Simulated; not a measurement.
# CrO4: from a guess to a relaxed structure, part 3 of 3

Where does this trial cell of CrO4 go when cell and atoms are let free?

DFT PBE, scalar-relativistic, plane waves, PAW.

## (5) Relaxation repeated from the relaxed cell

input.yaml reads:

```yaml
crystal:
  lattice:
    - [3.2662966622, 0.0, 0.0]
    - [0.0, 3.2662966622, 0.0]
    - [0.0, 0.0, 5.6943261187]
  atoms:
    - { symbol: Cr, position: [0.0, 0.0, 0.0], spin: 1.54 }
    - { symbol: O, position: [0.5, 0.0, 0.1929220091], spin: -0.88 }
    - { symbol: O, position: [0.0, 0.5, 0.8070779909], spin: -0.88 }
    - { symbol: O, position: [0.5, 0.0, 0.8070779909], spin: -0.88 }
    - { symbol: O, position: [0.0, 0.5, 0.1929220091], spin: -0.88 }
basis:
  ecutwfc: 420
kpoints:
  mp_grid: { grid: [12, 12, 8] }
hamiltonian:
  xc: pbe
scf:
  occupations: { method: gaussian, width: 0.1 }
output:
  forces: true
  stress: true
  eigenvalues: true
  populations: true
  write_density: true
  write_potential: true
  elf: true
  volumetric_format: npy
magnetization:
  spin_polarized: true
relax:
  adjacent_minimum: "off"
  f_tol: 0.01
  max_steps: 80
  cell: { stress_tol: 0.05 }
```

On the command line:

```sh
$ dft run input.yaml --threads 1 --pin off --max-ram 2048MiB --backend cpu --events-out ev --progress --plain --runs-dir out
```

Output:

```text
Warning: RAYON_NUM_THREADS=1 ignored (pool sized by the plan → 1); use --threads N
Engine: dft, aarch64-unknown-linux-gnu
Pseudopotentials: kind: paw
Pseudopotential: Cr, paw, valence charge 14, recommended cutoff 420 eV (normal), Cr.paw
Pseudopotential: O, paw, valence charge 6, recommended cutoff 420 eV (normal), O.paw
Functional definition: PBE
  parameter kappa = 0.804
  parameter beta = 0.06672455060314922
  exchange = pbe_x(kappa = kappa, mu = beta*pi^2/3)
  correlation = pbe_c(beta = beta)
Crystal: 5 atoms, lattice volume = 60.751 Å³
Basis set: ecut = 420 eV, 1195 PW (Γ), exchange–correlation on 48×48×80 points (8 copies of the dense FFT grid, shifted against one another)
Bands: 27, of which v1, the nominal top of the filled ones, is band 19 counted from 1 (18 counted from 0)
Symmetry: 16 space group operations
Space group: P4/mmm (ITA 123), of the structure as read, at distance tolerance 3.9e-5 Å
Magnetic group: BNS 123.339 (UNI 999), of the structure as read, at distance tolerance 3.9e-5 Å
k-points: 140 of 1152
Non-local potential: Cr, projectors of the file, l = 0: 3, l = 1: 2, l = 2: 3, l = 3: 1
Non-local potential: O, projectors of the file, l = 0: 2, l = 1: 2, l = 2: 1
PAW form: soft (Blöchl's): semilocal exchange-correlation on the pseudo side does not see the compensation charge
PAW one-centre angular grid: Cr, 590 points (default); XC on 64 Gauss nodes
PAW one-centre angular grid: O, 110 points (default); XC on 64 Gauss nodes
Initial density: superposition of atomic densities (chi_scale 0.1, normalization cell, long waves kept (reshape's long-wave potential 0.22 eV rms))
Starting moments: Σ|m| = 5.06 μB on 5 of 5 sites
Initial wavefunctions: pseudopotential atomic-orbital guess
Functional: x = pbe(κ = 0.804, μ = 0.2195149727645171), c = pbe(β = 0.06672455060314922)
iter 1 solved again at ethr=2.76e-3 eV; its pass at ethr=3.10e-3 eV (dr2=1.05e0 eV) is discarded
SCF iter   1: F=—  HF=-5636.667243 eV  |F-HF|=—  |Δ(HF+E_count)|=         —  Δρ=3.24e-2 (↑3.24e-2 ↓3.07e-2)  dr2=1.05e0  dr2_m=1.74e-1  M=-1.510 μB ∫|m|=4.252 μB  β_m=0.30  ethr=2.76e-3  ⟨swp⟩=1.0  Hψ=40791  notcnv=0
Mixer restart at iter 1: flushing history
preconditioner: auto → none  [metal: Δε(μ)=0.000 eV  Ē_g=11.663 eV  σ=0.100 eV  W_gap=0.00  n_scr=16 (ndim 8)  ℏωp=26.1 eV  f_vac=0.203  D(μ)=4.18/eV (n_scr^D=46)  sad-step TF]
SCF iter   2: F=—  HF=-5637.474117 eV  |F-HF|=—  |Δ(HF+E_count)|=   8.07e-1  Δρ=2.44e-2 (↑2.44e-2 ↓2.39e-2)  dr2=6.27e-1  dr2_m=1.20e-1  M=-1.552 μB ∫|m|=4.355 μB  β_m=0.65  ethr=2.76e-3  ⟨swp⟩=2.0  Hψ=9451  notcnv=0  defer=1
SCF iter   3: F=—  HF=-5638.604315 eV  |F-HF|=—  |Δ(HF+E_count)|=    1.13e0  Δρ=6.76e-3 (↑6.76e-3 ↓5.88e-3)  dr2=2.66e-2  dr2_m=1.25e-2  M=-1.686 μB ∫|m|=4.683 μB  β_m=0.69  ethr=1.65e-3  ⟨swp⟩=2.5  Hψ=16985  notcnv=0  defer=72
SCF iter   4: F=—  HF=-5638.634583 eV  |F-HF|=—  |Δ(HF+E_count)|=         —  Δρ=1.51e-2 (↑1.51e-2 ↓7.76e-3)  dr2=5.86e-2  dr2_m=6.90e-2  M=-1.796 μB ∫|m|=5.137 μB  β_m=0.69  ethr=7.00e-5  ⟨swp⟩=2.0  Hψ=16116  notcnv=0  defer=476
Mixer restart at iter 4: flushing history
SCF iter   5: F=—  HF=-5638.643076 eV  |F-HF|=—  |Δ(HF+E_count)|=   8.49e-3  Δρ=1.25e-2 (↑1.25e-2 ↓6.67e-3)  dr2=2.20e-1  dr2_m=1.09e-2  M=-1.849 μB ∫|m|=4.945 μB  β_m=0.50  ethr=7.00e-5  ⟨swp⟩=2.2  Hψ=15026  notcnv=0  defer=524
SCF iter   6: F=—  HF=-5638.627308 eV  |F-HF|=—  |Δ(HF+E_count)|=   1.58e-2  Δρ=8.02e-3 (↑8.02e-3 ↓2.84e-3)  dr2=2.07e-2  dr2_m=1.57e-2  M=-1.819 μB ∫|m|=5.165 μB  β_m=0.54  ethr=7.00e-5  ⟨swp⟩=2.1  Hψ=16409  notcnv=0  defer=498
SCF iter   7: F=—  HF=-5638.626029 eV  |F-HF|=—  |Δ(HF+E_count)|=   1.28e-3  Δρ=2.29e-3 (↑2.29e-3 ↓1.39e-3)  dr2=1.68e-3  dr2_m=1.70e-3  M=-1.842 μB ∫|m|=5.175 μB  β_m=0.52  ethr=5.44e-5  ⟨swp⟩=2.2  Hψ=11471  notcnv=0  defer=499
SCF iter   8: F=—  HF=-5638.625646 eV  |F-HF|=—  |Δ(HF+E_count)|=   3.83e-4  Δρ=2.99e-4 (↑2.18e-4 ↓2.99e-4)  dr2=9.69e-6  dr2_m=3.42e-5  M=-1.848 μB ∫|m|=5.176 μB  β_m=0.75  ethr=4.43e-6  ⟨swp⟩=2.5  Hψ=12231  notcnv=0  defer=511
SCF iter   9: F=—  HF=-5638.625688 eV  |F-HF|=—  |Δ(HF+E_count)|=   4.15e-5  Δρ=8.02e-5 (↑8.02e-5 ↓7.82e-5)  dr2=2.91e-6  dr2_m=2.63e-6  M=-1.850 μB ∫|m|=5.181 μB  β_m=0.79  ethr=2.55e-8  ⟨swp⟩=2.4  Hψ=12844  notcnv=0  defer=498
SCF iter  10: F=—  HF=-5638.625689 eV  |F-HF|=—  |Δ(HF+E_count)|=   6.97e-7  Δρ=1.88e-5 (↑1.43e-5 ↓1.88e-5)  dr2=2.12e-7  dr2_m=1.03e-7  M=-1.851 μB ∫|m|=5.183 μB  β_m=0.69  ethr=7.65e-9  ⟨swp⟩=2.0  Hψ=12547  notcnv=0  defer=498
SCF iter  11: F=—  HF=-5638.625689 eV  |F-HF|=—  |Δ(HF+E_count)|=   1.02e-7  Δρ=7.52e-6 (↑7.52e-6 ↓3.90e-6)  dr2=1.70e-8  dr2_m=1.56e-8  M=-1.851 μB ∫|m|=5.184 μB  β_m=0.79  ethr=5.58e-10  ⟨swp⟩=2.0  Hψ=11223  notcnv=0  defer=498
SCF iter  12: F=-5638.625689 eV  HF=-5638.625689 eV  |F-HF|=2.40e-9  |Δ(HF+E_count)|=   3.49e-9  Δρ=1.37e-6 (↑1.37e-6 ↓9.77e-7)  dr2=2.79e-9  dr2_m=2.55e-10  M=-1.851 μB ∫|m|=5.184 μB  ethr=4.48e-11  ⟨swp⟩=10.2  Hψ=46590  notcnv=0
SCF 1 converged in 12 iterations: F = -5638.625689 eV  dr2 = 2.79e-9
relax step   1: F+E_penalty+E_count = -5638.62568852 eV  Δ(F+E_penalty+E_count) = +0.000e0 eV  max|allowed force component| = 7.200e-4 eV/Å  Δτ_max = 0.0000 Å  P = +0.013 GPa  Ω = 60.751 Å³  (12 SCF iters, dr2 threshold 1.00e-7 eV, accepted)
Initial density: handed on by an earlier stage of this run
Starting moments: Σ|m| = 5.06 μB on 5 of 5 sites; this step starts from the density that it was given
Initial wavefunctions: pseudopotential atomic-orbital guess (no wavefunctions were taken with the density)
iter 1 solved again at ethr=1.26e-7 eV; its pass at ethr=3.10e-3 eV (dr2=4.79e-5 eV) is discarded
SCF iter   1: F=—  HF=-5638.625690 eV  |F-HF|=—  |Δ(HF+E_count)|=         —  Δρ=8.92e-7 (↑7.97e-7 ↓8.92e-7)  dr2=2.23e-10  dr2_m=3.52e-10  M=-1.851 μB ∫|m|=5.184 μB  β_m=0.65  ethr=1.26e-7  ⟨swp⟩=3.3  Hψ=50692  notcnv=0
eigensolver tolerance schedule: the retry pair's looser diagonalisation over-reported the residual by 214450.41 of it (diagonalisation noise at an unbounded share of the residual, at the tolerance the schedule requests for it); recorded, not acted on — ethr = c·dr2/N_el stays at c = 1.0e-1
preconditioner: auto → none  [metal: Δε(μ)=0.001 eV  Ē_g=11.408 eV  σ=0.100 eV  W_gap=0.01  n_scr=6 (ndim 8)  ℏωp=26.1 eV  f_vac=0.229  D(μ)=2.50/eV (n_scr^D=20)]
SCF iter   2: F=—  HF=-5638.625689 eV  |F-HF|=—  |Δ(HF+E_count)|=   1.14e-6  Δρ=5.01e-7 (↑3.84e-7 ↓5.01e-7)  dr2=2.41e-10  dr2_m=7.36e-11  M=-1.851 μB ∫|m|=5.184 μB  β_m=0.46  ethr=1.00e-12  ⟨swp⟩=4.0  Hψ=19580  notcnv=0
SCF iter   3: F=—  HF=-5638.625689 eV  |F-HF|=—  |Δ(HF+E_count)|=  7.82e-11  Δρ=3.09e-7 (↑2.98e-7 ↓3.09e-7)  dr2=1.76e-11  dr2_m=4.55e-11  M=-1.851 μB ∫|m|=5.184 μB  β_m=0.67  ethr=1.00e-12  ⟨swp⟩=2.2  Hψ=10113  notcnv=0
SCF iter   4: F=—  HF=-5638.625689 eV  |F-HF|=—  |Δ(HF+E_count)|=  1.64e-11  Δρ=1.28e-7 (↑1.11e-7 ↓1.28e-7)  dr2=1.85e-11  dr2_m=1.60e-12  M=-1.851 μB ∫|m|=5.184 μB  β_m=0.59  ethr=1.00e-12  ⟨swp⟩=1.8  Hψ=10297  notcnv=0
SCF iter   5: F=—  HF=-5638.625689 eV  |F-HF|=—  |Δ(HF+E_count)|=  4.55e-12  Δρ=6.78e-8 (↑6.78e-8 ↓3.93e-8)  dr2=6.05e-12  dr2_m=9.11e-13  M=-1.851 μB ∫|m|=5.184 μB  β_m=0.57  ethr=1.00e-12  ⟨swp⟩=1.0  Hψ=7560  notcnv=0
SCF iter   6: F=-5638.625689 eV  HF=-5638.625689 eV  |F-HF|=2.18e-11  |Δ(HF+E_count)|=  9.09e-13  Δρ=1.28e-7 (↑1.28e-7 ↓4.53e-8)  dr2=2.33e-11  dr2_m=1.16e-12  M=-1.851 μB ∫|m|=5.184 μB  ethr=1.00e-12  ⟨swp⟩=3.9  Hψ=26635  notcnv=0
SCF 2 converged in 6 iterations: F = -5638.625689 eV  dr2 = 2.33e-11
relax step   2: F+E_penalty+E_count = -5638.62568852 eV  Δ(F+E_penalty+E_count) = -2.424e-9 eV  max|allowed force component| = 7.145e-4 eV/Å  Δτ_max = 0.0000 Å  P = +0.013 GPa  Ω = 60.751 Å³  stress off target by 4.33e-2 GPa  SCF on the basis re-selected at this cell (its energy is not comparable with the rows above)  (6 SCF iters)
basis re-selected at this cell: Δ(F+E_penalty+E_count) = -2.424e-9 eV, ΔP = -0.000 GPa vs the last step (what re-selecting the basis moved, of the pressure what is left beyond the Pulay correction that the steps carried, after the strain that the cell walked since its last selection, with what the two solves' SCF thresholds leave and, on support functions, any second-order correction that the steps lacked; it is no measure of the basis error at this ecutwfc). This SCF's stress stands 4.33e-2 GPa from its target on what of the cell is left free (relax.cell.stress_tol is 5.00e-2 GPa) and its largest allowed force component is 7.15e-4 eV/Å (relax.f_tol is 1.00e-2 eV/Å): within both
SCF converged after 6 iterations
Magnetization: -1.8506 μB (18.0747 up, 19.9253 down)
Absolute magnetization: 5.1835 μB (∫|ρ↑−ρ↓|, with the PAW one-centre terms)
Spin contamination: 1.2092 ħ² per cell (⟨S²⟩ above its minimum at these occupations)
Per-site moments (μB) at R_I (Å): [(1.3978891997341616, 0.8119032630806812), (-0.8027189023247092, 0.8119032630806812), (-0.8027189023247094, 0.8119032630806813), (-0.8027189023247093, 0.8119032630806813), (-0.8027189023247097, 0.8119032630806812)]
Free energy (F): -5638.625689 eV
Harris-Foulkes:  -5638.625689 eV  (|F-HF|=2.18e-11)
Internal energy: -5638.613184 eV  (E = F + TS)
E sigma→0 (E₀):  -5638.619436 eV
Entropy (-TS):   -0.012505 eV (-2.501 meV/atom)
Fermi energy:    3.836299 eV
--- Per-component energies (eV) ---
  E_band       = -465.884751
  E_kinetic    = 1021.605171
  E_local      = -4601.432593  (includes V_loc(G=0)·N_el)
  E_nonlocal   = 269.111236
  E_hartree    = 1880.572158
  E_xc         = -428.417470
  E_vxc        = -546.092944  (∫ρ·V_xc dr)
  E_paw        = -1819.145042  (= ΣΔE_a)
  E_vpaw       = -370.230003  (= ΣTr[D̂ρ^β])
  E_aug_tail   = 0.009809  (compensation charges beyond the density's cutoff)
  E_ewald      = -1960.916453
  E_smearing   = -0.012505  (= −TS)
  E_closure    = 0.000000  (closes the sum)
  Σ components = -5638.625689   (vs F -5638.625689, Δ=0.00e0)
--- Forces (eV/Å), atoms counted from 1 ---
  atom   1  Cr    -0.00000000     0.00000000     0.00000000
  atom   2  O      0.00000000     0.00000000     0.00071455
  atom   3  O      0.00000000     0.00000000    -0.00071455
  atom   4  O      0.00000000     0.00000000    -0.00071455
  atom   5  O      0.00000000     0.00000000     0.00071455
  max |Σ_I F_I| component: 2.08e-17 eV/Å
--- Stress (GPa, compression-positive) ---
       -0.002239       0.000000       0.000000
        0.000000      -0.002239       0.000000
        0.000000       0.000000       0.043265
  P = ⅓ Tr σ = 0.0129 GPa (0.129 kbar)
--- Band table (eV; the first three rows and the last of 280) ---
  k-point 0 ↑: bands = ["-69.4954", "-40.8230", "-40.8230", "-40.6661", "-15.0221", "-13.2532", "-12.2612", "-10.5277", "-1.4866", "-1.3765", "-1.3765", "0.2906", "0.2906", "0.3321", "2.7085", "3.5499", "3.7777", "4.6129", "4.6129", "4.6508", "4.6508", "5.0837", "6.8744", "7.6753", "7.6753", "12.6181", "16.5646"]
  k-point 1 ↑: bands = ["-69.4954", "-40.8230", "-40.8230", "-40.6661", "-15.0187", "-13.2592", "-12.2599", "-10.5301", "-1.4518", "-1.3783", "-1.3783", "0.2940", "0.2940", "0.3433", "2.7085", "3.4224", "3.8348", "4.6097", "4.6097", "4.6521", "4.6521", "5.0587", "6.8839", "7.6725", "7.6725", "12.7483", "16.4483"]
  k-point 2 ↑: bands = ["-69.4954", "-40.8230", "-40.8230", "-40.6661", "-15.0102", "-13.2737", "-12.2567", "-10.5359", "-1.3827", "-1.3827", "-1.3641", "0.3025", "0.3025", "0.3709", "2.7085", "3.1897", "3.8960", "4.6025", "4.6025", "4.6548", "4.6548", "5.0009", "6.9062", "7.6660", "7.6660", "13.0935", "16.1143"]
  k-point 139 ↓: bands = ["-67.6968", "-39.2692", "-39.2692", "-38.6390", "-14.4071", "-14.4071", "-13.6924", "-13.6924", "-2.8666", "-2.7631", "-1.3411", "-1.0123", "0.1757", "0.1757", "0.8776", "1.8765", "1.8765", "3.6354", "3.6816", "4.0689", "5.4892", "5.5315", "6.4152", "6.4152", "7.6649", "16.9335", "17.4584"]
--- Relaxed structure (1 steps of the walk, 1 accepted, 1 SCFs on fresh bases) ---
  F+E_penalty+E_count = -5638.62568852 eV   max|allowed force component| = 7.145e-4 eV/Å   (the final SCF, on the basis selected at the relaxed cell)
  cell:  # Å, volume = 60.7510 Å³
    - [3.2662966622, 0.0, 0.0]
    - [0.0, 3.2662966622, 0.0]
    - [0.0, 0.0, 5.6943261187]
  atoms:
    - { symbol: Cr, position: [0.0, 0.0, 0.0] }
    - { symbol: O, position: [0.5, 0.0, 0.19292200909999999] }
    - { symbol: O, position: [0.0, 0.5, 0.8070779908999999] }
    - { symbol: O, position: [0.5, 0.0, 0.8070779908999999] }
    - { symbol: O, position: [0.0, 0.5, 0.19292200909999999] }
--- Löwdin populations: 5 sites ---
  site symbol       q [e]    m [muB]
     0     Cr     12.6391     1.6702
     1      O      6.2996    -0.8930
     2      O      6.2996    -0.8930
     3      O      6.2996    -0.8930
     4      O      6.2996    -0.8930
  spilling = 0.004271 (of n_electrons = 38.000000)
```

Run time: 82 s. Hardware: 1 thread of Arm Neoverse V1, shared host; peak memory 0.59 GiB.

The steps of the relaxation:

| step | energy from step 1 (eV/cell) | largest force component (eV/Å) | pressure (GPa) | volume (Å³) |
| --- | --- | --- | --- | --- |
| 1 | 0.0000 | 0.0007 | 0.01 | 60.75 |
| 2 | 0.0000 | 0.0007 | 0.01 | 60.75 |

Step 1 is the start. Step 2 repeats the geometry before it on a plane-wave basis chosen anew for that cell, so its energy need not be comparable with the rows above.

|  | before | after | change |
| --- | --- | --- | --- |
| a (Å) | 3.266 | 3.266 | 0.0 % |
| b (Å) | 3.266 | 3.266 | 0.0 % |
| c (Å) | 5.694 | 5.694 | 0.0 % |
| volume (Å³/atom) | 12.15 | 12.15 | 0.0 % |
| shortest distance (Å) | 1.968 | 1.968 | 0.0 % |
| space group (0.01 Å) | P4/mmm | P4/mmm | same |

The run keeps the 16 symmetry operations of the start, so it could not have lowered the symmetry.

By site:

```tsv
atom	moment in the atom's sphere (μB)	Löwdin electrons
Cr1	1.40	12.64
O2	-0.80	6.30
O3	-0.80	6.30
O4	-0.80	6.30
O5	-0.80	6.30
```

The Löwdin counts miss 0.16 of the 38 electrons, which the atomic orbitals do not span, so they are no charges.

Density in a lattice plane of the grid's cell (edges 3.27 and 5.69 Å, at 0.000 of the third edge), which holds Cr and O.

Ten even steps from ' ' (0.00 e/Å³) to '@' (22.50 e/Å³):
```
**==::                  ::==
::..          ..          ..
          ..::::::..        
          ..::--::..        
            ..::..          
                            
                            
                            
                            
                            
                            
                            
                            
                            
            ..::..          
          ..::--::..        
          ..::::::..        
::..          ..          ..
**==::                  ::==
@@##--..              ..--##
```
Columns run along the first of these edges and rows up along the second, over one cell in 14 and 20 even steps from the bottom left corner. Atoms in the plane (fractional): Cr at (0.00, 0.00), O at (0.50, 0.19), O at (0.50, 0.81).

ELF in the same plane.

Ten even steps from '0' (0.00) to '9' (0.94):
```
99632455542369
76325888885236
32137875787312
00148864688410
00147887887410
00036899986300
00014788874100
00001345431000
00000000000000
00000000000000
00000000000000
00001345431000
00014788874100
00036899986300
00147887887410
00148864688410
32137875787312
76325888885236
99632455542369
99841111111489
```
Columns run along the first of these edges and rows up along the second, over one cell in 14 and 20 even steps from the bottom left corner. Atoms in the plane (fractional): Cr at (0.00, 0.00), O at (0.50, 0.19), O at (0.50, 0.81).

Both are smooth fields of the valence electrons: close to the nuclei they are not physical.

Spin density (up less down) in a lattice plane of the grid's cell (edges 3.27 and 5.69 Å, at 0.000 of the third edge), which holds Cr and O.

Ten even steps from '0' (-1.14 e/Å³) to '9' (2.76 e/Å³):
```
76433222223346
54332221222334
33322210122233
33222200022223
22222210122222
22222222222222
22222222222222
22222222222222
22222222222222
22222222222222
22222222222222
22222222222222
22222222222222
22222222222222
22222210122222
33222200022223
33322210122233
54332221222334
76433222223346
97533222223357
```
Columns run along the first of these edges and rows up along the second, over one cell in 14 and 20 even steps from the bottom left corner. Atoms in the plane (fractional): Cr at (0.00, 0.00), O at (0.50, 0.19), O at (0.50, 0.81).

Maxima of ELF outside the ion cores: 0.88 beside O, off the lines to its neighbours, 0.7 Å from O; 0.83 in the shell around O, 0.6 Å from O.

## (6) Results

This closing draws on all 3 parts. Changes of volume or cell count from the first structure of part 1.

```
                                                              quantity                                                                      value
                                symmetry at the end (tolerance 0.05 Å)                                               space group P4/mmm (No. 123)
                                                     conventional cell  a = 3.266 Å, b = 3.266 Å, c = 5.694 Å, α = 90.00°, β = 90.00°, γ = 90.00°
                                                                volume                                                              12.15 Å³/atom
energy over the elements (uncorrected; H, N, O, F and Cl as molecules)                                                              -0.20 eV/atom
                                                       gap on the mesh                                                               none (metal)
                                                          total moment                                                              -1.85 μB/cell
```

**Reading.** The space group P4/mmm (No. 123) is kept, and the volume per atom grows by 49.0 % from the first guess. A negative formation energy is needed for stability but isn't enough; other structures and compounds were not set against it here. No finished test with a distortion of lower symmetry is shown, so the end may be a saddle point. Layers here are held mostly by dispersion, which this level lacks, so their spacing and the stiffness across them are unreliable there. Other magnetic orders were not searched.
